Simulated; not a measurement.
# TlGaSe2: the cost of one run

Method: plane waves, PAW.

2 further runs of the same task are left out: 2 that didn't finish.

### 1 Starting point

Symmetry: R-3m, No. 166, trigonal system. Conventional cell: a = 3.829 Å, b = 3.829 Å, c = 23.089 Å, α = 90.00°, β = 90.00°, γ = 120.00°. Around Tl (site symmetry -3m) lie 6 Se at 3.28 Å. Around Ga (site symmetry -3m) lie 6 Se at 2.63 Å. Around Se (site symmetry 3m) lie 3 Ga at 2.63 Å and 3 Tl at 3.28 Å.

As a file:

```xyz
4
Lattice="1.9147 1.1055 7.6965 -1.9147 1.1055 7.6965 0.0000 -2.2109 7.6965" Properties=species:S:1:pos:R:3 pbc="T T T"
Tl    1.9147    1.1055    7.6965
Ga    0.0000    0.0000   11.5447
Se    0.0000    0.0000    5.2683
Se    0.0000    0.0000   17.8211
```

Cell and atoms come from an earlier r2SCAN relaxation. No run includes spin-orbit coupling, which matters for Tl.

### 2 PBE, anion s p, 6×6×6

input.yaml

```yaml
crystal:
  lattice:
    - [1.9147089253, 1.1054577135, 7.6964507728]
    - [-1.9147089253, 1.1054577135, 7.6964507728]
    - [0.0, -2.2109154269, 7.6964507728]
  atoms:
    - { symbol: Tl, position: [1.0, 0.0, 0.0] }
    - { symbol: Ga, position: [0.5, 0.5, 0.5] }
    - { symbol: Se, position: [0.22816995, 0.22816995, 0.22816995] }
    - { symbol: Se, position: [0.77183005, 0.77183005, 0.77183005] }
kpoints:
  mp_grid: { grid: [6, 6, 6] }
  band_path:
    path:
      - [[0.0, 0.0, 0.0], [0.5, 0.5, 0.5], [0.8195798717779, 0.1804201282221, 0.5]]
      - [[0.5, -0.1804201282221, 0.1804201282221], [0.5, 6.018498113e-17, 2.455303645631e-16], [0.0, 0.0, 0.0], [0.3402100641111, -0.3402100641111, 2.018137181986e-18]]
      - [[0.6597899358889, -8.489079791436e-17, 0.3402100641111], [0.5, -2.293956905656e-16, 0.5], [0.0, 0.0, 0.0]]
    npoints: 10
hamiltonian:
  xc: pbe
scf:
  occupations: { method: fermi_dirac, width: 0.02 }
  n_extra_bands: 6
output:
  forces: false
  stress: false
  eigenvalues: true
  wannier:
    kmesh: [6, 6, 6]
    projections: [{ species: Se, l: s, shell: 4 }, { species: Se, l: p, shell: 4 }]
    minimise: true
    write_hr: true
    conv_tol: 1.0e-08
    max_iter: 3000
  write_density: true
  write_potential: true
  elf: true
  volumetric_format: npy
```

Run with:

```console
$ dft run input.yaml --threads 4 --pin off --max-ram 3686MiB --backend cpu --events-out ev --progress --plain --runs-dir out
```

What time and memory should one allow on 4 threads of Arm Neoverse V2, shared host?

About 5.4 s, with a peak of 0.58 GiB.
